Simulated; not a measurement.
**Nb3C2: one candidate structure**

Aim: relax Nb3C2 from this start, A-type sesquioxide type (P-3m1, No. 164), and see where it ends.

Program: an electronic-structure code. Level of theory: DFT PBE, scalar-relativistic, plane waves, PAW. These are calculated values, not measurements.

**1. The structure to begin with**

Symmetry: P-3m1, No. 164, trigonal system. The conventional cell has a = 3.571 Å, b = 3.571 Å, c = 5.555 Å, α = 90.00°, β = 90.00°, γ = 120.00°. Around Nb (site symmetry -3m) lie 6 C at 2.47 Å. Nb (site symmetry 3m) has 4 C at 2.15 to 2.22 Å as nearest neighbours. C (site symmetry 3m) is surrounded by 7 Nb at 2.15 to 2.47 Å.

Coordinates:

```cif
data_structure
_symmetry_space_group_name_H-M 'P-3m1'
_symmetry_Int_Tables_number 164
_cell_length_a 3.5706
_cell_length_b 3.5706
_cell_length_c 5.5552
_cell_angle_alpha 90.000
_cell_angle_beta 90.000
_cell_angle_gamma 120.000
_cell_volume 61.34
loop_
_atom_site_label
_atom_site_type_symbol
_atom_site_symmetry_multiplicity
_atom_site_Wyckoff_symbol
_atom_site_fract_x
_atom_site_fract_y
_atom_site_fract_z
_atom_site_occupancy
Nb1 Nb 1 a 0.00000 0.00000 0.00000 1
Nb2 Nb 2 d 0.33333 0.66667 0.64500 1
C1 C 2 d 0.33333 0.66667 0.24500 1
```

**2. Quick check of gap, pressure and forces**

File input.yaml:

```yaml
crystal:
  lattice:
    - [3.570574782, 0.0, 0.0]
    - [-1.785287391, 3.0922084673, 0.0]
    - [0.0, 0.0, 5.5552343689]
  atoms:
    - { symbol: Nb, position: [0.0, 0.0, 0.0] }
    - { symbol: Nb, position: [0.3333333333, 0.6666666667, 0.645] }
    - { symbol: Nb, position: [0.6666666667, 0.3333333333, 0.355] }
    - { symbol: C, position: [0.3333333333, 0.6666666667, 0.245] }
    - { symbol: C, position: [0.6666666667, 0.3333333333, 0.755] }
basis:
  ecutwfc: 420
kpoints:
  mp_grid: { grid: [6, 6, 4] }
hamiltonian:
  xc: pbe
scf:
  occupations: { method: gaussian, width: 0.1 }
  lower_state_search: "off"
output:
  forces: true
  stress: true
  eigenvalues: true
```

Run with:

```console
$ dft run input.yaml --threads 1 --pin off --max-ram 2560MiB --backend cpu --events-out ev --progress --plain --runs-dir out
```

The log of the run (excerpt; [...] marks lines left out):

```text
[...]
SCF converged after 6 iterations
Free energy (F): -14158.535052 eV
[...]
E sigma→0 (E₀):  -14158.530250 eV
Entropy (-TS):   -0.009603 eV (-1.921 meV/atom)
Fermi energy:    18.863697 eV
[...]
--- Forces (eV/Å), atoms counted from 1 ---
  atom   1  Nb    -0.00000000    -0.00000000     0.00000000
  atom   2  Nb    -0.00000000     0.00000000     2.82873347
  atom   3  Nb    -0.00000000    -0.00000000    -2.82873347
  atom   4  C      0.00000000     0.00000000    -1.63464371
  atom   5  C      0.00000000    -0.00000000     1.63464371
[...]
--- Stress (GPa, compression-positive) ---
       11.824655       0.000000      -0.000000
        0.000000      11.824655      -0.000000
       -0.000000      -0.000000      38.634238
  P = ⅓ Tr σ = 20.7612 GPa (207.612 kbar)
--- Band table (eV; the first three rows and the last of 24) ---
[...]
```

Wall time 2.4 s (1 thread of Arm Neoverse V1, shared host); peak memory 0.32 GiB.

Read-out: pressure 20.8 GPa, largest force 2.83 eV/Å, gap on this mesh none (metal). Stress or forces are large, so a loose relaxation on a coarse mesh comes first.

**3. A loose first relaxation**

input.yaml: that of step 2 with these lines changed.

```diff
@@ -24 +24,6 @@
   eigenvalues: true
+relax:
+  adjacent_minimum: "off"
+  f_tol: 0.04
+  max_steps: 70
+  cell: { stress_tol: 0.4 }
```

Run with:

```console
$ dft run input.yaml --threads 1 --pin off --max-ram 2560MiB --backend cpu --events-out ev --progress --plain --runs-dir out
```

The log of the run:

```text
Warning: RAYON_NUM_THREADS=1 ignored (pool sized by the plan → 1); use --threads N
Engine: dft, aarch64-unknown-linux-gnu
Pseudopotentials: kind: paw
Pseudopotential: Nb, paw, valence charge 13, recommended cutoff 420 eV (normal), Nb.paw
Pseudopotential: C, paw, valence charge 4, recommended cutoff 420 eV (normal), C.paw
Functional definition: PBE
  parameter kappa = 0.804
  parameter beta = 0.06672455060314922
  exchange = pbe_x(kappa = kappa, mu = beta*pi^2/3)
  correlation = pbe_c(beta = beta)
Crystal: 5 atoms, lattice volume = 61.335 Å³
Basis set: ecut = 420 eV, 1153 PW (Γ), exchange–correlation on 48×48×80 points (8 copies of the dense FFT grid, shifted against one another)
Bands: 29, of which v1, the nominal top of the filled ones, is band 24 counted from 1 (23 counted from 0)
Symmetry: 12 space group operations
Space group: P-3m1 (ITA 164), of the structure as read, at distance tolerance 3.9e-5 Å
k-points: 24 of 144
Non-local potential: Nb, projectors of the file, l = 0: 3, l = 1: 2, l = 2: 2, l = 3: 1
Non-local potential: C, projectors of the file, l = 0: 2, l = 1: 2, l = 2: 1
PAW form: soft (Blöchl's): semilocal exchange-correlation on the pseudo side does not see the compensation charge
PAW one-centre angular grid: Nb, 590 points (default); XC on 64 Gauss nodes
PAW one-centre angular grid: C, 110 points (default); XC on 64 Gauss nodes
Initial density: superposition of atomic densities (neutral atoms: chi_scale 0, normalization atom), corrected by the library's trained network
Initial wavefunctions: pseudopotential atomic-orbital guess
Functional: x = pbe(κ = 0.804, μ = 0.2195149727645171), c = pbe(β = 0.06672455060314922)
SCF iter   1: F=—  HF=-14158.548071 eV  |F-HF|=—  |Δ(HF+E_count)|=         —  Δρ=9.37e-3  dr2=7.78e-2  ethr=1.77e-3  ⟨swp⟩=5.2  Hψ=2871  notcnv=0
preconditioner: auto → Kerker (q_TF=auto, 2.610 Å⁻¹)  [metal: Δε(μ)=0.099 eV  Ē_g=6.592 eV  σ=0.100 eV  W_gap=0.44  n_scr=22 (ndim 8)  ℏωp=22.7 eV  f_vac=0.000  D(μ)=1.75/eV (n_scr^D=10)]
SCF iter   2: F=—  HF=-14158.535395 eV  |F-HF|=—  |Δ(HF+E_count)|=   1.27e-2  Δρ=3.84e-3  dr2=5.65e-3  ethr=1.66e-4  ⟨swp⟩=1.1  Hψ=890  notcnv=0
preconditioner: auto → Resta (q_TF=auto, 2.610 Å⁻¹)  ε∞=13.1  [insulator: Δε(μ)=0.142 eV  Ē_g=6.549 eV  σ=0.100 eV  W_gap=0.68  n_scr=22 (ndim 8)  ℏωp=22.7 eV  f_vac=0.000  D(μ)=1.89/eV (n_scr^D=22)  ε∞_Penn≈13.1]
SCF iter   3: F=—  HF=-14158.535103 eV  |F-HF|=—  |Δ(HF+E_count)|=   2.93e-4  Δρ=1.85e-3  dr2=1.55e-3  ethr=1.20e-5  ⟨swp⟩=1.9  Hψ=808  notcnv=0
SCF iter   4: F=—  HF=-14158.535090 eV  |F-HF|=—  |Δ(HF+E_count)|=   1.23e-5  Δρ=2.21e-4  dr2=3.34e-5  ethr=3.30e-6  ⟨swp⟩=2.3  Hψ=913  notcnv=0
SCF iter   5: F=—  HF=-14158.535052 eV  |F-HF|=—  |Δ(HF+E_count)|=   3.86e-5  Δρ=5.35e-5  dr2=1.86e-6  ethr=7.11e-8  ⟨swp⟩=2.1  Hψ=960  notcnv=0
SCF iter   6: F=-14158.535052 eV  HF=-14158.535052 eV  |F-HF|=2.95e-8  |Δ(HF+E_count)|=   2.24e-7  Δρ=1.30e-5  dr2=9.83e-8  ethr=2.13e-10  ⟨swp⟩=5.9  Hψ=3124  notcnv=0
SCF 1 converged in 6 iterations: F = -14158.535052 eV  dr2 = 9.83e-8
relax step   1: F+E_penalty+E_count = -14158.53505154 eV  Δ(F+E_penalty+E_count) = +0.000e0 eV  max|allowed force component| = 2.829e0 eV/Å  Δτ_max = 0.0000 Å  P = +20.761 GPa  Ω = 61.335 Å³  (6 SCF iters, dr2 threshold 1.00e-7 eV, accepted)
Crystal: 5 atoms, lattice volume = 65.848 Å³
Basis set: ecut = 420 eV, 1279 PW (Γ), exchange–correlation on 48×48×80 points (8 copies of the dense FFT grid, shifted against one another)
Initial density: handed on by an earlier stage of this run
Initial wavefunctions: those handed on with the density
iter 1 solved again at ethr=2.67e-3 eV; its pass at ethr=3.10e-3 eV (dr2=1.25e0 eV) is discarded
SCF iter   1: F=—  HF=-14159.349799 eV  |F-HF|=—  |Δ(HF+E_count)|=         —  Δρ=2.48e-2  dr2=1.25e0  ethr=2.67e-3  ⟨swp⟩=1.0  Hψ=3819  notcnv=0
preconditioner: auto → Kerker (q_TF=auto, 2.579 Å⁻¹)  [metal: Δε(μ)=0.029 eV  Ē_g=6.110 eV  σ=0.100 eV  W_gap=0.16  n_scr=22 (ndim 8)  ℏωp=21.9 eV  f_vac=0.000  D(μ)=2.96/eV (n_scr^D=22)]
SCF iter   2: F=—  HF=-14159.246028 eV  |F-HF|=—  |Δ(HF+E_count)|=   1.04e-1  Δρ=1.26e-2  dr2=3.66e-1  ethr=2.67e-3  ⟨swp⟩=1.0  Hψ=697  notcnv=0
SCF iter   3: F=—  HF=-14159.201656 eV  |F-HF|=—  |Δ(HF+E_count)|=   4.44e-2  Δρ=2.06e-3  dr2=9.40e-3  ethr=7.79e-4  ⟨swp⟩=2.0  Hψ=890  notcnv=0
SCF iter   4: F=—  HF=-14159.200221 eV  |F-HF|=—  |Δ(HF+E_count)|=   1.43e-3  Δρ=5.76e-4  dr2=4.77e-4  ethr=2.00e-5  ⟨swp⟩=2.0  Hψ=888  notcnv=0  defer=1
SCF iter   5: F=—  HF=-14159.200154 eV  |F-HF|=—  |Δ(HF+E_count)|=   6.66e-5  Δρ=1.54e-4  dr2=1.85e-5  ethr=1.01e-6  ⟨swp⟩=2.0  Hψ=901  notcnv=0  defer=1
SCF iter   6: F=—  HF=-14159.200151 eV  |F-HF|=—  |Δ(HF+E_count)|=   3.17e-6  Δρ=3.17e-5  dr2=1.35e-6  ethr=3.93e-8  ⟨swp⟩=2.0  Hψ=917  notcnv=0  defer=1
SCF iter   7: F=-14159.200151 eV  HF=-14159.200151 eV  |F-HF|=2.22e-8  |Δ(HF+E_count)|=   2.06e-7  Δρ=7.73e-6  dr2=5.48e-8  ethr=1.06e-9  ⟨swp⟩=5.6  Hψ=2793  notcnv=0
SCF 2 converged in 7 iterations: F = -14159.200151 eV  dr2 = 5.48e-8
relax step   2: F+E_penalty+E_count = -14159.20015082 eV  Δ(F+E_penalty+E_count) = -6.651e-1 eV  max|allowed force component| = 6.352e-1 eV/Å  Δτ_max = 0.0671 Å  P = -0.847 GPa  Ω = 65.848 Å³  energy of the carried Pulay correction = -5.088e-3 eV  (7 SCF iters, dr2 threshold 5.00e-7 eV, accepted)
Crystal: 5 atoms, lattice volume = 66.130 Å³
Basis set: ecut = 420 eV, 1287 PW (Γ), exchange–correlation on 48×48×80 points (8 copies of the dense FFT grid, shifted against one another)
iter 1 solved again at ethr=1.09e-4 eV; its pass at ethr=3.10e-3 eV (dr2=5.12e-2 eV) is discarded
SCF iter   1: F=—  HF=-14159.382235 eV  |F-HF|=—  |Δ(HF+E_count)|=         —  Δρ=7.51e-3  dr2=5.18e-2  ethr=1.09e-4  ⟨swp⟩=1.2  Hψ=3960  notcnv=0
preconditioner: auto → Kerker (q_TF=auto, 2.577 Å⁻¹)  [metal: Δε(μ)=0.018 eV  Ē_g=6.224 eV  σ=0.100 eV  W_gap=0.10  n_scr=22 (ndim 8)  ℏωp=21.9 eV  f_vac=0.000  D(μ)=2.93/eV (n_scr^D=22)]
SCF iter   2: F=—  HF=-14159.377492 eV  |F-HF|=—  |Δ(HF+E_count)|=   4.74e-3  Δρ=3.72e-3  dr2=5.16e-3  ethr=1.09e-4  ⟨swp⟩=2.0  Hψ=758  notcnv=0
SCF iter   3: F=—  HF=-14159.377287 eV  |F-HF|=—  |Δ(HF+E_count)|=   2.04e-4  Δρ=1.79e-3  dr2=1.51e-3  ethr=1.10e-5  ⟨swp⟩=1.2  Hψ=703  notcnv=0
SCF iter   4: F=—  HF=-14159.377158 eV  |F-HF|=—  |Δ(HF+E_count)|=   1.29e-4  Δρ=2.58e-4  dr2=4.75e-5  ethr=3.22e-6  ⟨swp⟩=2.2  Hψ=913  notcnv=0
SCF iter   5: F=—  HF=-14159.377181 eV  |F-HF|=—  |Δ(HF+E_count)|=   2.28e-5  Δρ=5.86e-5  dr2=3.84e-6  ethr=1.01e-7  ⟨swp⟩=2.3  Hψ=927  notcnv=0
SCF iter   6: F=-14159.377181 eV  HF=-14159.377181 eV  |F-HF|=1.16e-7  |Δ(HF+E_count)|=   1.98e-7  Δρ=1.93e-5  dr2=2.83e-7  ethr=1.06e-9  ⟨swp⟩=5.2  Hψ=2794  notcnv=0
SCF 3 converged in 6 iterations: F = -14159.377181 eV  dr2 = 2.83e-7
relax step   3: F+E_penalty+E_count = -14159.37718097 eV  Δ(F+E_penalty+E_count) = -1.770e-1 eV  max|allowed force component| = 6.366e-1 eV/Å  Δτ_max = 0.0259 Å  P = -2.461 GPa  Ω = 66.130 Å³  energy of the carried Pulay correction = -5.393e-3 eV  (6 SCF iters, dr2 threshold 5.00e-7 eV, accepted)
[... from here on, the SCF cycles and remarks between the steps are left out ...]
relax step   4: F+E_penalty+E_count = -14159.73275434 eV  Δ(F+E_penalty+E_count) = -3.556e-1 eV  max|allowed force component| = 7.976e-1 eV/Å  Δτ_max = 0.1214 Å  P = +0.786 GPa  Ω = 64.482 Å³  energy of the carried Pulay correction = -3.586e-3 eV  (7 SCF iters, dr2 threshold 5.00e-7 eV, accepted)
relax step   5: F+E_penalty+E_count = -14160.21616982 eV  Δ(F+E_penalty+E_count) = -4.834e-1 eV  max|allowed force component| = 9.294e-1 eV/Å  Δτ_max = 0.1242 Å  P = +4.801 GPa  Ω = 63.406 Å³  energy of the carried Pulay correction = -2.380e-3 eV  (6 SCF iters, dr2 threshold 5.00e-7 eV, accepted)
relax step   6: F+E_penalty+E_count = -14160.65850991 eV  Δ(F+E_penalty+E_count) = -4.423e-1 eV  max|allowed force component| = 6.795e-1 eV/Å  Δτ_max = 0.0569 Å  P = +6.255 GPa  Ω = 63.291 Å³  energy of the carried Pulay correction = -2.250e-3 eV  (7 SCF iters, dr2 threshold 5.00e-7 eV, accepted)
relax step   7: F+E_penalty+E_count = -14160.94904239 eV  Δ(F+E_penalty+E_count) = -2.905e-1 eV  max|allowed force component| = 3.338e-1 eV/Å  Δτ_max = 0.0338 Å  P = +3.928 GPa  Ω = 64.080 Å³  energy of the carried Pulay correction = -3.137e-3 eV  (6 SCF iters, dr2 threshold 5.00e-7 eV, accepted)
relax step   8: F+E_penalty+E_count = -14160.89241332 eV  Δ(F+E_penalty+E_count) = +5.663e-2 eV  max|allowed force component| = 1.417e0 eV/Å  Δτ_max = 0.0769 Å  P = +0.802 GPa  Ω = 64.103 Å³  energy of the carried Pulay correction = -3.164e-3 eV  (6 SCF iters, dr2 threshold 5.00e-7 eV, rejected (line search))
relax step   9: F+E_penalty+E_count = -14161.01209362 eV  Δ(F+E_penalty+E_count) = -6.305e-2 eV  max|allowed force component| = 7.824e-2 eV/Å  Δτ_max = 0.0147 Å  P = +0.959 GPa  Ω = 64.502 Å³  energy of the carried Pulay correction = -3.608e-3 eV  (8 SCF iters, accepted)
relax step  10: F+E_penalty+E_count = -14161.01772640 eV  Δ(F+E_penalty+E_count) = -5.633e-3 eV  max|allowed force component| = 3.290e-2 eV/Å  Δτ_max = 0.0024 Å  P = -0.120 GPa  Ω = 64.649 Å³  energy of the carried Pulay correction = -3.772e-3 eV  (6 SCF iters, dr2 threshold 5.00e-7 eV, accepted)
relax step  11: F+E_penalty+E_count = -14161.25499931 eV  Δ(F+E_penalty+E_count) = -2.373e-1 eV  max|allowed force component| = 3.994e-2 eV/Å  Δτ_max = 0.0000 Å  P = +3.313 GPa  Ω = 64.649 Å³  stress off target by 9.48e0 GPa  SCF on the basis re-selected at this cell (its energy is not comparable with the rows above)  (6 SCF iters)
relax step  12: F+E_penalty+E_count = -14161.30484563 eV  Δ(F+E_penalty+E_count) = -4.985e-2 eV  max|allowed force component| = 7.645e-2 eV/Å  Δτ_max = 0.0059 Å  P = +0.121 GPa  Ω = 65.477 Å³  energy of the carried Pulay correction = -9.181e-4 eV  (6 SCF iters, dr2 threshold 5.00e-7 eV, accepted)
relax step  13: F+E_penalty+E_count = -14161.30819975 eV  Δ(F+E_penalty+E_count) = -3.354e-3 eV  max|allowed force component| = 3.045e-2 eV/Å  Δτ_max = 0.0038 Å  P = +0.372 GPa  Ω = 65.346 Å³  energy of the carried Pulay correction = -7.488e-4 eV  (6 SCF iters, dr2 threshold 5.00e-7 eV, accepted)
Basis set: ecut = 420 eV, 1273 PW (Γ), exchange–correlation on 48×48×108 points (8 copies of the dense FFT grid, shifted against one another)
iter 1 solved again at ethr=8.26e-8 eV; its pass at ethr=3.10e-3 eV (dr2=3.88e-5 eV) is discarded
SCF iter   1: F=—  HF=-14161.309380 eV  |F-HF|=—  |Δ(HF+E_count)|=         —  Δρ=1.08e-4  dr2=9.44e-7  ethr=8.26e-8  ⟨swp⟩=3.2  Hψ=4669  notcnv=0
preconditioner: auto → Kerker (q_TF=auto, 2.582 Å⁻¹)  [metal: Δε(μ)=0.081 eV  Ē_g=6.596 eV  σ=0.100 eV  W_gap=0.43  n_scr=24 (ndim 8)  ℏωp=22.0 eV  f_vac=0.000  D(μ)=2.84/eV (n_scr^D=24)]
SCF iter   2: F=—  HF=-14161.309377 eV  |F-HF|=—  |Δ(HF+E_count)|=   3.15e-6  Δρ=5.79e-5  dr2=2.44e-7  ethr=2.01e-9  ⟨swp⟩=2.0  Hψ=902  notcnv=0
iter 3 did not close the SCF: its close was put off for the readings that it lacked (scf_convergence_deferred on its scf_iter line)
SCF iter   3: F=-14161.309379 eV  HF=-14161.309379 eV  |F-HF|=2.95e-9  |Δ(HF+E_count)|=   1.40e-6  Δρ=3.45e-6  dr2=1.68e-9  ethr=5.19e-10  ⟨swp⟩=2.0  Hψ=966  notcnv=0
iter 4 did not close the SCF: its close was put off for the readings that it lacked (scf_convergence_deferred on its scf_iter line)
SCF iter   4: F=-14161.309379 eV  HF=-14161.309379 eV  |F-HF|=1.46e-11  |Δ(HF+E_count)|=   3.37e-9  Δρ=3.68e-7  dr2=5.31e-11  ethr=3.57e-12  ⟨swp⟩=2.1  Hψ=1147  notcnv=0
iter 5 did not close the SCF: its close was put off for the readings that it lacked (scf_convergence_deferred on its scf_iter line)
SCF iter   5: F=-14161.309379 eV  HF=-14161.309379 eV  |F-HF|=1.82e-12  |Δ(HF+E_count)|=  1.82e-11  Δρ=6.55e-8  dr2=2.94e-12  ethr=1.00e-12  ⟨swp⟩=1.0  Hψ=696  notcnv=0
iter 6 did not close the SCF: its close was put off for the readings that it lacked (scf_convergence_deferred on its scf_iter line)
SCF iter   6: F=-14161.309379 eV  HF=-14161.309379 eV  |F-HF|=3.64e-12  |Δ(HF+E_count)|=    0.00e0  Δρ=1.51e-8  dr2=2.01e-13  ethr=1.00e-12  ⟨swp⟩=1.0  Hψ=696  notcnv=0
SCF iter   7: F=-14161.309379 eV  HF=-14161.309379 eV  |F-HF|=3.64e-12  |Δ(HF+E_count)|=    0.00e0  Δρ=4.11e-9  dr2=1.13e-14  ethr=1.00e-12  ⟨swp⟩=1.0  Hψ=1490  notcnv=0
SCF 14 converged in 7 iterations: F = -14161.309379 eV  dr2 = 1.13e-14
relax step  14: F+E_penalty+E_count = -14161.30937855 eV  Δ(F+E_penalty+E_count) = -1.179e-3 eV  max|allowed force component| = 3.029e-2 eV/Å  Δτ_max = 0.0000 Å  P = +0.376 GPa  Ω = 65.346 Å³  stress off target by 3.87e-1 GPa  SCF on the basis re-selected at this cell (its energy is not comparable with the rows above)  (7 SCF iters)
basis re-selected at this cell: Δ(F+E_penalty+E_count) = -1.179e-3 eV, ΔP = +0.004 GPa vs the last step (what re-selecting the basis moved, of the pressure what is left beyond the Pulay correction that the steps carried, after the strain that the cell walked since its last selection, with what the two solves' SCF thresholds leave and, on support functions, any second-order correction that the steps lacked; it is no measure of the basis error at this ecutwfc). The dense FFT grid was sized anew with the basis: this SCF ran on 24×24×54 points, the steps before it on 24×24×50, so part of this shift can come from that change (see relax.cell in the input reference). This SCF's stress stands 3.87e-1 GPa from its target on what of the cell is left free (relax.cell.stress_tol is 4.00e-1 GPa) and its largest allowed force component is 3.03e-2 eV/Å (relax.f_tol is 4.00e-2 eV/Å): within both
SCF converged after 7 iterations
Free energy (F): -14161.309379 eV
Harris-Foulkes:  -14161.309379 eV  (|F-HF|=3.64e-12)
Internal energy: -14161.295193 eV  (E = F + TS)
E sigma→0 (E₀):  -14161.302286 eV
Entropy (-TS):   -0.014185 eV (-2.837 meV/atom)
Fermi energy:    17.482158 eV
--- Per-component energies (eV) ---
  E_band       = -177.267417
  E_kinetic    = 1362.027479
  E_local      = -2330.893289  (includes V_loc(G=0)·N_el)
  E_nonlocal   = 407.633388
  E_hartree    = 738.980265
  E_xc         = -625.326318
  E_vxc        = -761.509167  (∫ρ·V_xc dr)
  E_paw        = -9416.052575  (= ΣΔE_a)
  E_vpaw       = -332.486393  (= ΣTr[D̂ρ^β])
  E_aug_tail   = 0.000033  (compensation charges beyond the density's cutoff)
  E_ewald      = -4297.664176
  E_smearing   = -0.014185  (= −TS)
  E_closure    = -0.000000  (closes the sum)
  Σ components = -14161.309379   (vs F -14161.309379, Δ=0.00e0)
--- Forces (eV/Å), atoms counted from 1 ---
  atom   1  Nb     0.00000000     0.00000000     0.00000000
  atom   2  Nb    -0.00000000    -0.00000000    -0.03028536
  atom   3  Nb     0.00000000     0.00000000     0.03028536
  atom   4  C     -0.00000000    -0.00000000    -0.02471323
  atom   5  C      0.00000000     0.00000000     0.02471323
  max |Σ_I F_I| component: 1.73e-17 eV/Å
--- Stress (GPa, compression-positive) ---
        0.370653      -0.000000      -0.000000
       -0.000000       0.370653       0.000000
       -0.000000       0.000000       0.386916
  P = ⅓ Tr σ = 0.3761 GPa (3.761 kbar)
--- Band table (eV; the first three rows and the last of 24) ---
  k-point 0: bands = ["-37.9588", "-37.4485", "-37.4074", "-14.3342", "-13.7703", "-13.7703", "-13.7280", "-13.2960", "-13.2960", "-13.2463", "-13.2463", "-13.2340", "4.9259", "6.6852", "10.6974", "13.0015", "13.0015", "13.3644", "14.3913", "14.3913", "15.6836", "16.5962", "16.5962", "17.0503", "18.6251", "18.6251", "19.1766", "19.1766", "19.4362"]
  k-point 1: bands = ["-37.9586", "-37.4517", "-37.4044", "-14.3630", "-13.7705", "-13.7705", "-13.6432", "-13.2941", "-13.2941", "-13.2907", "-13.2481", "-13.2481", "4.9892", "6.5808", "10.7633", "12.9636", "12.9636", "13.3242", "14.4919", "14.4919", "15.8362", "16.6949", "16.6949", "16.8070", "18.3067", "18.3067", "18.5629", "18.5629", "19.8916"]
  k-point 2: bands = ["-37.9584", "-37.4546", "-37.4018", "-14.3881", "-13.7706", "-13.7706", "-13.5125", "-13.3971", "-13.2919", "-13.2919", "-13.2501", "-13.2501", "5.0604", "6.4699", "10.8289", "12.9290", "12.9290", "13.2820", "14.5943", "14.5943", "16.1587", "16.4050", "16.8222", "16.8222", "17.9925", "17.9925", "18.2723", "18.2723", "20.1110"]
  k-point 23: bands = ["-37.8758", "-37.3548", "-37.3548", "-14.2504", "-14.2504", "-14.1615", "-13.7094", "-13.7094", "-13.6109", "-13.5979", "-13.3936", "-13.3936", "6.6467", "6.6467", "11.9146", "12.6601", "12.6601", "13.0895", "13.5974", "13.5974", "15.7979", "16.4378", "16.4378", "17.4100", "18.9785", "18.9785", "19.8784", "20.2668", "21.1505"]
--- Relaxed structure (12 steps of the walk, 11 accepted, 2 SCFs on fresh bases) ---
  F+E_penalty+E_count = -14161.30937855 eV   max|allowed force component| = 3.029e-2 eV/Å   (the final SCF, on the basis selected at the relaxed cell)
  cell:  # Å, volume = 65.3463 Å³
    - [3.170044182572965, 1.3019739286141862e-32, -5.5798882654893685e-33]
    - [-1.5850220912864825, 2.745338793227263, 8.326983181715237e-33]
    - [-8.681399763269e-33, 9.94743722874573e-33, 7.508615928030594]
  atoms:
    - { symbol: Nb, position: [-1.3184283567942478e-34, -1.5051801158094883e-33, -3.7472193483429267e-19] }
    - { symbol: Nb, position: [0.3333333333333333, 0.6666666666666666, 0.6712632249471073] }
    - { symbol: Nb, position: [0.6666666666666665, 0.3333333333333333, 0.32873677505289284] }
    - { symbol: C, position: [0.3333333333333333, 0.6666666666666666, 0.176606699370904] }
    - { symbol: C, position: [0.6666666666666665, 0.3333333333333333, 0.8233933006290961] }
```

Wall time 40 s (1 thread of Arm Neoverse V1, shared host); peak memory 0.35 GiB.

Relaxation path:

| step | E - E(step 1) (eV/cell) | largest force component (eV/Å) | pressure (GPa) | volume (Å³) |
| --- | --- | --- | --- | --- |
| 1 | 0.0000 | 2.8287 | 20.76 | 61.34 |
| 2 | -0.6651 | 0.6352 | -0.85 | 65.85 |
| 3 | -0.8421 | 0.6366 | -2.46 | 66.13 |
| 4 | -1.1977 | 0.7976 | 0.79 | 64.48 |
| 5 | -1.6811 | 0.9294 | 4.80 | 63.41 |
| 6 | -2.1235 | 0.6795 | 6.25 | 63.29 |
| 7 | -2.4140 | 0.3338 | 3.93 | 64.08 |
| 8 | -2.3574 | 1.4167 | 0.80 | 64.10 |
| 9 | -2.4770 | 0.0782 | 0.96 | 64.50 |
| 10 | -2.4827 | 0.0329 | -0.12 | 64.65 |
| 11 | -2.7199 | 0.0399 | 3.31 | 64.65 |
| 12 | -2.7698 | 0.0765 | 0.12 | 65.48 |
| 13 | -2.7731 | 0.0305 | 0.37 | 65.35 |
| 14 | -2.7743 | 0.0303 | 0.38 | 65.35 |

Step 1 is the start. Steps 11, 14 each repeat the geometry before them on a plane-wave basis chosen anew, so the energy can jump there without any move. Step 8 was tried and not accepted.

|  | before | after | change |
| --- | --- | --- | --- |
| a (Å) | 3.571 | 3.170 | -11.2 % |
| b (Å) | 3.571 | 3.170 | -11.2 % |
| c (Å) | 5.555 | 7.509 | +35.2 % |
| volume (Å³/atom) | 12.27 | 13.07 | +6.5 % |
| shortest distance (Å) | 2.150 | 2.157 | +0.3 % |
| space group (0.01 Å) | P-3m1 | P-3m1 | same |

Forces and stress were held to the start's 12 operations: a distortion of lower symmetry was not tested.

(Continued in part 2 of 2.)
